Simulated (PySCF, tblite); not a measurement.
**CH10GeO2Si2: geometry, infrared bands and NMR shifts**

What infrared bands and NMR shifts should CH10GeO2Si2 (`CO[SiH2][Si@H](O)[GeH3]`) show?

Computed with tblite 0.8.0 and PySCF 2.14.0, with density-fitted response routines of our own, on a single molecule in the gas phase. Atoms are numbered from 0 throughout.

## 1. The molecule as given

16 atoms, charge 0, multiplicity 1; geometry from: force field or distance geometry start.

Bonds of the start (Å): C0–O1 1.40, O1–Si2 1.74, Si2–Si3 2.22, Si3–O4 1.73, Si3–Ge5 2.30, C0–H6 1.11, C0–H7 1.12, C0–H8 1.11, Si2–H9 1.48, Si2–H10 1.47, Si3–H11 1.47, O4–H12 0.99, Ge5–H13 1.55, Ge5–H14 1.55, Ge5–H15 1.55.

## 2. Optimising the geometry with GFN2-xTB

What the job is given:

```
{"job": {"kind": "relax", "xc": "GFN2-xTB", "basis": "xTB"}, "charge": 0, "multiplicity": 1}
C     -2.801400     0.626500     0.320000
O     -2.042200    -0.170100    -0.539700
Si    -0.796700    -0.882800     0.444600
Si     1.216100    -0.674200    -0.477400
O      2.129600    -2.046900     0.057600
Ge     2.312900     1.203600     0.276000
H     -3.882500     0.493600     0.123800
H     -2.579200     0.300900     1.368600
H     -2.476400     1.686800     0.271900
H     -1.124700    -2.321300     0.532300
H     -0.841500    -0.342900     1.810200
H      1.151200    -0.646400    -1.942500
H      1.975000    -2.155400     1.027400
H      3.708300     0.800200     0.830600
H      1.500000     1.982200     1.343000
H      2.543900     2.155100    -0.923000
```

Command:

```sh
> OMP_NUM_THREADS=1 python probes_run.py task.json out
```

One launch serves the whole session: the jobs run in the order shown.

What it wrote:

```text
step      E/eV     max force
  0    -565.90114    2.666
  1    -566.21172    1.733
  2    -566.37760    1.488
  3    -566.45345    0.865
  4    -566.63367    0.937
  5    -566.69246    0.900
  6    -566.75426    0.621
  7    -566.79690    0.677
  8    -566.86078    0.684
  9    -566.89541    0.456
 10    -566.91436    0.288
 11    -566.92541    0.254
 12    -566.93761    0.331
 13    -566.95122    0.378
 14    -566.96352    0.300
 15    -566.97288    0.246
 16    -566.98034    0.264
 17    -566.98619    0.223
 18    -566.99077    0.210
 19    -566.99460    0.182
 20    -566.99863    0.219
 21    -567.00398    0.226
 22    -567.01076    0.302
 23    -567.01775    0.316
 24    -567.02438    0.214
 25    -567.03168    0.245
 26    -567.04034    0.275
 27    -567.05007    0.310
 28    -567.05957    0.300
 29    -567.06602    0.182
 30    -567.07157    0.182
 31    -567.07854    0.223
 32    -567.08330    0.194
 33    -567.08565    0.282
 34    -567.09059    0.149
 35    -567.09331    0.137
 36    -567.10004    0.192
 37    -567.10565    0.188
 38    -567.10911    0.147
 39    -567.11047    0.105
 40    -567.11126    0.080
 41    -567.11215    0.092
 42    -567.11288    0.072
 43    -567.11343    0.054
 44    -567.11386    0.045
 45    -567.11431    0.064
 46    -567.11483    0.074
 47    -567.11531    0.058
 48    -567.11568    0.052
 49    -567.11596    0.050
 50    -567.11624    0.045
 51    -567.11655    0.051
 52    -567.11683    0.037
 53    -567.11703    0.033
 54    -567.11718    0.034
 55    -567.11738    0.041
 56    -567.11770    0.049
 57    -567.11811    0.053
 58    -567.11846    0.045
 59    -567.11871    0.045
 60    -567.11894    0.049
 61    -567.11930    0.053
 62    -567.11991    0.077
 63    -567.12074    0.069
 64    -567.12149    0.089
 65    -567.12206    0.075
 66    -567.12251    0.050
 67    -567.12291    0.044
 68    -567.12319    0.044
 69    -567.12342    0.036
 70    -567.12367    0.041
 71    -567.12402    0.055
 72    -567.12442    0.061
 73    -567.12478    0.056
 74    -567.12511    0.056
 75    -567.12544    0.052
 76    -567.12579    0.051
 77    -567.12611    0.049
 78    -567.12630    0.030
 79    -567.12641    0.034
 80    -567.12650    0.032
 81    -567.12667    0.037
 82    -567.12693    0.053
 83    -567.12731    0.061
 84    -567.12775    0.065
 85    -567.12807    0.046
 86    -567.12823    0.025
 87    -567.12835    0.034
 88    -567.12852    0.043
 89    -567.12876    0.040
 90    -567.12898    0.025
 91    -567.12911    0.029
 92    -567.12919    0.027
 93    -567.12925    0.023
 94    -567.12936    0.020
 95    -567.12951    0.027
 96    -567.12968    0.025
 97    -567.12987    0.032
 98    -567.13006    0.042
 99    -567.13025    0.036
100    -567.13037    0.018
101    -567.13042    0.013
102    -567.13044    0.012
103    -567.13047    0.017
104    -567.13052    0.019
105    -567.13058    0.021
106    -567.13065    0.019
107    -567.13071    0.016
108    -567.13077    0.020
109    -567.13086    0.026
110    -567.13100    0.035
111    -567.13117    0.038
112    -567.13134    0.033
113    -567.13150    0.027
114    -567.13172    0.042
115    -567.13201    0.061
116    -567.13235    0.060
117    -567.13261    0.040
118    -567.13276    0.027
119    -567.13284    0.025
120    -567.13293    0.023
121    -567.13303    0.026
122    -567.13316    0.026
123    -567.13334    0.027
124    -567.13357    0.035
125    -567.13381    0.040
126    -567.13406    0.064
127    -567.13423    0.033
128    -567.13437    0.022
129    -567.13443    0.023
130    -567.13457    0.027
131    -567.13476    0.052
132    -567.13510    0.059
133    -567.13558    0.080
134    -567.13598    0.075
135    -567.13656    0.051
136    -567.13696    0.074
137    -567.13727    0.031
138    -567.13749    0.039
139    -567.13766    0.051
140    -567.13777    0.030
141    -567.13785    0.021
142    -567.13792    0.020
143    -567.13798    0.024
144    -567.13806    0.031
145    -567.13813    0.040
146    -567.13821    0.045
147    -567.13828    0.038
148    -567.13835    0.029
149    -567.13843    0.022
150    -567.13850    0.017
151    -567.13855    0.017
152    -567.13860    0.016
153    -567.13865    0.017
154    -567.13873    0.019
155    -567.13882    0.019
156    -567.13894    0.024
157    -567.13909    0.030
158    -567.13927    0.032
159    -567.13949    0.037
160    -567.13974    0.048
161    -567.14000    0.047
162    -567.14036    0.045
163    -567.14086    0.040
164    -567.14137    0.056
165    -567.14183    0.056
166    -567.14227    0.049
167    -567.14259    0.037
168    -567.14281    0.038
169    -567.14305    0.035
170    -567.14335    0.071
171    -567.14346    0.091
172    -567.14389    0.035
173    -567.14411    0.033
174    -567.14448    0.027
175    -567.14470    0.038
176    -567.14496    0.046
177    -567.14515    0.065
178    -567.14543    0.037
179    -567.14586    0.034
180    -567.14623    0.048
181    -567.14670    0.054
182    -567.14699    0.049
183    -567.14721    0.033
184    -567.14738    0.020
185    -567.14747    0.024
186    -567.14756    0.024
187    -567.14764    0.026
188    -567.14777    0.025
189    -567.14799    0.033
190    -567.14829    0.051
191    -567.14874    0.074
192    -567.14934    0.074
193    -567.15009    0.078
194    -567.15090    0.140
195    -567.15208    0.100
196    -567.15321    0.076
197    -567.15448    0.091
198    -567.15542    0.149
199    -567.15811    0.143
200    -567.15330    0.283
201    -567.16085    0.271
202    -567.15239    0.562
203    -567.16175    0.152
204    -567.16101    0.460
205    -567.16309    0.038
206    -567.16353    0.041
207    -567.16397    0.208
208    -567.16438    0.089
209    -567.16458    0.044
210    -567.16490    0.045
211    -567.16508    0.032
212    -567.16529    0.036
213    -567.16540    0.024
214    -567.16549    0.029
215    -567.16559    0.033
216    -567.16574    0.034
217    -567.16592    0.049
218    -567.16614    0.046
219    -567.16642    0.048
220    -567.16675    0.040
221    -567.16715    0.038
222    -567.16758    0.056
223    -567.16816    0.048
224    -567.16871    0.054
225    -567.16915    0.054
226    -567.16945    0.044
227    -567.16979    0.038
228    -567.17023    0.035
229    -567.17051    0.040
230    -567.17067    0.030
231    -567.17074    0.020
232    -567.17080    0.018
233    -567.17086    0.016
234    -567.17088    0.016
235    -567.17090    0.013
236    -567.17091    0.008
```

The steps of the relaxation: (not every step is listed)

| step | energy from step 0 (eV) | largest force (eV/Å) |
| --- | --- | --- |
| 0 | 0.0000 | 2.6658 |
| 1 | -0.3106 | 1.7328 |
| 2 | -0.4765 | 1.4882 |
| 3 | -0.5523 | 0.8651 |
| 4 | -0.7325 | 0.9366 |
| 5 | -0.7913 | 0.9001 |
| 6 | -0.8531 | 0.6205 |
| 7 | -0.8958 | 0.6772 |
| 8 | -0.9596 | 0.6840 |
| 30 | -1.1704 | 0.1821 |
| 52 | -1.2157 | 0.0373 |
| 74 | -1.2240 | 0.0560 |
| 96 | -1.2285 | 0.0247 |
| 118 | -1.2316 | 0.0273 |
| 140 | -1.2366 | 0.0301 |
| 162 | -1.2392 | 0.0449 |
| 184 | -1.2462 | 0.0196 |
| 206 | -1.2624 | 0.0406 |
| 228 | -1.2691 | 0.0349 |
| 231 | -1.2696 | 0.0204 |
| 232 | -1.2697 | 0.0180 |
| 233 | -1.2697 | 0.0157 |
| 234 | -1.2697 | 0.0157 |
| 235 | -1.2698 | 0.0132 |
| 236 | -1.2698 | 0.0079 |

Distances of close pairs at the start and the end, largest changes first:

| bond | before (Å) | after (Å) | change (Å) |
| --- | --- | --- | --- |
| O1–Si2 | 1.740 | 1.636 | -0.105 |
| Si3–O4 | 1.733 | 1.634 | -0.100 |
| Si2–Si3 | 2.224 | 2.297 | +0.073 |
| Si3–Ge5 | 2.301 | 2.354 | +0.052 |
| Ge5–H15 | 1.548 | 1.498 | -0.050 |
| Ge5–H14 | 1.551 | 1.506 | -0.045 |
| Ge5–H13 | 1.555 | 1.512 | -0.043 |
| O4–H12 | 0.988 | 0.953 | -0.035 |

The next job starts from the end point, and lists it.

## 3. Vibrational analysis with GFN2-xTB

What the job is given:

```
{"job": {"kind": "ir", "xc": "GFN2-xTB", "basis": "xTB"}, "charge": 0, "multiplicity": 1}
C     -2.293679     1.013731     0.623284
O     -1.107028     0.327650     0.370134
Si    -0.896882    -1.291297     0.269475
Si     1.324037    -1.093836    -0.283095
O      2.313364    -2.049351     0.598864
Ge     1.788547     1.199346    -0.026841
H     -2.996777     0.878965    -0.201865
H     -2.762496     0.655729     1.542586
H     -2.060161     2.073018     0.727575
H     -1.834989    -1.851619    -0.716793
H     -1.316058    -1.909434     1.544407
H      1.686534    -1.563443    -1.621876
H      2.442068    -1.920398     1.534550
H      3.219840     1.668738    -0.160516
H      1.415963     1.776597     1.313411
H      1.070117     2.094549    -0.989744
```

What it wrote:

```text
mode    cm-1     km/mol
  1      37.8      0.23
  2      56.9      0.21
  3      78.7      0.06
  4     122.6      0.91
  5     138.5      1.06
  6     147.0      1.77
  7     163.1      1.67
  8     178.3     13.31
  9     246.7     79.00
 10     265.6     55.99
 11     335.9     17.56
 12     368.0     10.26
 13     376.0     26.66
 14     421.8     38.17
 15     478.7      3.55
 16     576.4    413.86
 17     593.5     99.53
 18     663.0     30.28
 19     719.6    266.02
 20     744.0    118.01
 21     779.6    514.95
 22     828.2    530.97
 23     849.4    202.87
 24     878.0     53.51
 25     894.0    136.43
 26     905.9    163.90
 27    1124.1    145.39
 28    1136.7      4.81
 29    1151.3     32.96
 30    1417.6      0.15
 31    1485.3      4.63
 32    1489.6      1.62
 33    1880.5    347.31
 34    1963.5    555.41
 35    2022.6    469.16
 36    2108.1    403.98
 37    2170.9    218.46
 38    2222.7    393.87
 39    2954.1     36.60
 40    2966.8     44.33
 41    3002.2     18.53
 42    3665.9     18.43
```

The strongest bands and the atoms that carry them (share of the mass-weighted mode):

| cm⁻¹ | km/mol | atoms |
| --- | --- | --- |
| 576 | 413.9 | H11 65 %, H9 12 %, Si3 10 % |
| 780 | 515.0 | H12 57 %, O4 12 %, H11 11 % |
| 828 | 531.0 | H15 26 %, H14 25 %, H13 24 % |
| 1880 | 347.3 | H13 64 %, H14 25 %, H15 11 % |
| 1964 | 555.4 | H14 63 %, H13 32 % |
| 2023 | 469.2 | H15 85 %, H14 11 % |
| 2108 | 404.0 | H10 83 %, H9 12 % |
| 2223 | 393.9 | H11 96 % |

## 4. NMR shieldings: PBE0/pcSseg-1

The job, as its differences from that of step 3:

```diff
@@ -1,2 +1,2 @@
-{"job": {"kind": "ir", "xc": "GFN2-xTB", "basis": "xTB"}, "charge": 0, "multiplicity": 1}
+{"job": {"kind": "nmr", "xc": "PBE0", "basis": "pcSseg-1"}, "charge": 0, "multiplicity": 1}
 C     -2.293679     1.013731     0.623284
```

Method: GIAO PBE0/pcSseg-1 NMR shielding, non-relativistic, gas phase.

What it wrote:

```text
coarse grid: 60504 points
cycle   1  E = -2849.4326785034  dE = -1.014e-01  |g| = 1.242e+00  |ddm| = 3.638e+00
cycle   2  E = -2849.1222125549  dE =  3.105e-01  |g| = 1.746e+00  |ddm| = 2.268e+00
cycle   3  E = -2849.6124731243  dE = -4.903e-01  |g| = 2.383e-01  |ddm| = 1.748e+00
cycle   4  E = -2849.6214021197  dE = -8.929e-03  |g| = 6.784e-02  |ddm| = 1.917e-01
cycle   5  E = -2849.6217670490  dE = -3.649e-04  |g| = 1.286e-02  |ddm| = 4.837e-02
cycle   6  E = -2849.6217907520  dE = -2.370e-05  |g| = 4.827e-03  |ddm| = 1.579e-02
cycle   7  E = -2849.6217948883  dE = -4.136e-06  |g| = 1.338e-03  |ddm| = 4.923e-03
final grid: 124240 points
cycle   8  E = -2849.6217974147  dE =  3.243e-07  |g| = 2.025e-03  |ddm| = 2.914e-03
cycle   9  E = -2849.6217963408  dE =  1.074e-06  |g| = 3.222e-03  |ddm| = 3.990e-03
cycle  10  E = -2849.6217980953  dE = -1.755e-06  |g| = 1.499e-04  |ddm| = 2.517e-03
cycle  11  E = -2849.6217980990  dE = -3.684e-09  |g| = 2.065e-05  |ddm| = 1.379e-04
cycle  12  E = -2849.6217980991  dE = -5.366e-11  |g| = 4.662e-06  |ddm| = 2.310e-05
converged SCF energy = -2849.6217980991

GIAO shielding tensors (ppm)
atom      isotropic    diamagn.    paramagn.     s11        s22        s33       span
  0 C      130.667     240.745    -110.078    102.674    103.428    185.898     83.224
  1 O      340.739     404.076     -63.336    280.624    366.731    374.863     94.239
  2 Si     376.785     881.920    -505.134    320.180    334.959    475.216    155.036
  3 Si     343.202     878.571    -535.368    267.899    331.123    430.586    162.687
  4 O      326.143     384.416     -58.273    268.186    334.440    375.802    107.616
  5 Ge    1708.002    2759.438   -1051.437   1673.359   1705.110   1745.536     72.177
  6 H       28.198      28.355      -0.157     24.150     25.445     35.000     10.850
  7 H       28.265      28.181       0.084     24.415     25.445     34.937     10.522
  8 H       27.837      29.156      -1.318     22.900     26.388     34.224     11.324
  9 H       26.680      30.044      -3.364     23.723     24.577     31.741      8.018
 10 H       26.502      30.242      -3.740     23.686     24.492     31.327      7.642
 11 H       25.704      29.016      -3.312     22.495     24.997     29.620      7.125
 12 H       31.541      31.604      -0.063     23.130     28.039     43.453     20.323
 13 H       28.501      29.768      -1.267     22.169     22.395     40.938     18.770
 14 H       28.469      31.561      -3.092     21.705     24.611     39.092     17.387
 15 H       28.710      31.362      -2.653     21.702     24.341     40.086     18.384
```

Wall time 65 s (1 thread of Arm Neoverse N1, shared host); peak memory 0.8 GiB.

The references, computed at this level on geometries of the same kind, shield at (ppm): 1H TMS 31.72, 13C TMS 186.9, 29Si TMS 349.2, 17O H2O 336.1, 73Ge GeMe4 1331. Their shielding less the atom's gives the shift. The references are single molecules in the gas phase, so shifts against H2O, NH3, PH3, H3PO4 or CFCl3 are not on the usual liquid scales and can be off by tens of ppm. Atoms listed in one row are averaged.

```
        atoms                                environment  σ (ppm)  δ (ppm)
           C0                  methyl carbon bonded to O    130.7     56.3
          H11  hydrogen on a silicon bonded to Ge, O, Si    25.70     6.01
          H10      hydrogen on a silicon bonded to O, Si    26.50     5.22
           H9      hydrogen on a silicon bonded to O, Si    26.68     5.04
   H6, H7, H8    hydrogen on a methyl carbon bonded to O    28.10     3.62
H13, H14, H15       hydrogen on a germanium bonded to Si    28.56     3.16
          H12         hydrogen on an oxygen bonded to Si    31.54     0.18
           O4                     oxygen bonded to Si, H    326.1      9.9
           O1                     oxygen bonded to C, Si    340.7     -4.7
          Si3             silicon bonded to Ge, O, Si, H    343.2      6.0
          Si2               silicon bonded to O, Si, 2 H    376.8    -27.6
          Ge5                germanium bonded to Si, 3 H     1708     -377
```

Charges from the same density, by scheme (e):

```
atoms  Mulliken    IAO  Hirshfeld  ESP fit
   C0      0.01  -0.20      -0.03    -0.26
   O1     -0.67  -0.64      -0.21    -0.28
  Si2      0.56   0.67       0.30     0.38
  Si3      0.57   0.64       0.26     0.35
   O4     -0.55  -0.78      -0.31    -0.62
  Ge5     -0.19   0.14       0.17     0.04
```

Mayer bond orders: C0–O1 0.89, O1–Si2 0.93, Si2–Si3 0.86, Si3–O4 0.98, Si3–Ge5 0.85.

The fields below are evaluated on a grid from the run's orbitals.

Frontier orbitals at PBE0/pcSseg-1, with the share of their density that lies nearest to each atom:

```csv
orbital,energy (eV),lies on
HOMO,-7.56,"Si2, Si3 about 19 % each; O4 18 %; Ge5 16 %"
LUMO,-0.88,"Si3 22 %; Si2 15 %; H10, H11 about 9 % each"
```

ELF in a plane through or near 6 of the atoms.

Values, 10 rows by 14 columns:
```
0.00 0.00 0.00 0.00 0.00 0.00 0.00 0.00 0.00 0.00 0.00 0.00 0.00 0.00
0.00 0.00 0.00 0.00 0.00 0.00 0.00 0.00 0.01 0.00 0.00 0.00 0.00 0.00
0.00 0.00 0.04 0.52 0.54 0.02 0.07 0.21 0.40 0.12 0.01 0.00 0.00 0.00
0.00 0.00 0.45 0.89 0.82 0.33 0.81 0.12 0.13 0.33 0.02 0.00 0.00 0.00
0.00 0.00 0.24 0.65 0.58 0.18 0.86 0.16 0.46 0.29 0.09 0.07 0.01 0.00
0.00 0.00 0.00 0.04 0.68 0.92 0.38 0.50 0.44 0.85 0.33 0.31 0.02 0.00
0.00 0.00 0.30 0.72 0.18 0.73 0.22 0.05 0.22 0.63 0.95 0.13 0.00 0.00
0.00 0.02 0.96 1.00 0.77 0.15 0.38 0.08 0.00 0.93 1.00 0.33 0.00 0.00
0.00 0.00 0.27 0.94 0.41 0.08 0.08 0.03 0.00 0.00 0.01 0.00 0.00 0.00
0.00 0.00 0.00 0.00 0.00 0.00 0.00 0.00 0.00 0.00 0.00 0.00 0.00 0.00
```
The map spans 11.3 Å across and 9.8 Å up, centred on the molecule. Atoms in the plane (x, y in Å): C0 (2.5, -0.6), O1 (1.2, -0.1), Si2 (0.6, 1.4), Ge5 (-1.6, -1.5), H8 (2.4, -1.6), H13 (-2.9, -2.3).

log10 of the density (e/Å³) in the same plane.

Values, 10 rows by 14 columns:
```
-4.0 -4.0 -4.0 -4.0 -4.0 -4.0 -4.0 -4.0 -4.0 -4.0 -4.0 -4.0 -4.0 -4.0
-4.0 -4.0 -4.0 -3.6 -3.4 -3.4 -3.1 -2.7 -2.6 -2.8 -3.4 -4.0 -4.0 -4.0
-4.0 -4.0 -2.4 -1.3 -1.2 -1.8 -1.8 -1.3 -1.0 -1.5 -2.5 -3.6 -4.0 -4.0
-4.0 -3.1 -1.5  0.1  0.4 -0.7 -0.6 -0.1 -0.2 -0.9 -2.1 -3.0 -3.8 -4.0
-4.0 -3.3 -1.8 -0.6 -0.2  0.1 -0.4 -0.4 -0.1 -0.7 -1.2 -1.7 -2.6 -4.0
-4.0 -3.6 -2.6 -1.6 -0.6 -0.3 -0.8 -0.5  1.4  0.3  0.3 -0.8 -2.1 -3.6
-4.0 -3.0 -2.0 -1.0 -0.1  1.4 -0.4 -1.2 -0.9 -0.3  0.1 -1.2 -2.5 -3.9
-4.0 -2.8 -1.6 -0.1 -0.2 -0.1 -0.6 -1.6 -2.2 -1.2 -0.9 -2.0 -3.2 -4.0
-4.0 -3.3 -2.3 -1.4 -1.4 -1.6 -1.7 -2.3 -3.1 -3.0 -2.9 -3.5 -4.0 -4.0
-4.0 -4.0 -3.6 -3.0 -2.8 -2.8 -3.0 -3.4 -4.0 -4.0 -4.0 -4.0 -4.0 -4.0
```
The map spans 11.3 Å across and 9.8 Å up, centred on the molecule. Atoms in the plane (x, y in Å): C0 (2.5, -0.6), O1 (1.2, -0.1), Si2 (0.6, 1.4), Ge5 (-1.6, -1.5), H8 (2.4, -1.6), H13 (-2.9, -2.3).

On the surface of density 0.002 e/bohr³ the electrostatic potential runs from -1.25 V near O4 to 2.22 V near H12.

## 5. Outcome

| quantity | value |
| --- | --- |
| strongest single infrared mode (GFN2-xTB) | 1964 cm⁻¹, 555 km/mol |
| zero-point energy (GFN2-xTB) | 63.8 kcal/mol |
| 13C shifts against TMS (PBE0/pcSseg-1) | 56.3 ppm |
| 1H shifts against TMS (PBE0/pcSseg-1, means over atoms taken as alike) | 6.01, 5.22, 5.04, 3.62, 3.16, 0.18 ppm |
| 17O shifts against H2O (PBE0/pcSseg-1) | 9.9, -4.7 ppm |
| 29Si shifts against TMS (PBE0/pcSseg-1) | 6.0, -27.6 ppm |
| 73Ge shifts against GeMe4 (PBE0/pcSseg-1) | -377 ppm |
| surface potential, least and greatest | -1.25 V and 2.22 V |

What this shows: The optimisation took 236 steps and gained 1.270 eV; among the close pairs (by a distance rule), O1–Si2 changed most, from 1.740 to 1.636 Å. All 42 modes are real, so the xTB geometry is a minimum. The strongest single mode, at 1964 cm⁻¹, moves mainly H14 and H13. GFN2-xTB is a fitted tight-binding method: band positions and strengths are rough. Its intensities can rank the bands wrongly. At PBE0/pcSseg-1, counted by nearest atom on the grid, the HOMO lies on Si2, Si3 about 19 % each; O4 18 %, the LUMO on Si3 22 %; Si2 15 %. Spin-orbit coupling is left out, which matters for shieldings and couplings at and beside the heavy atoms.
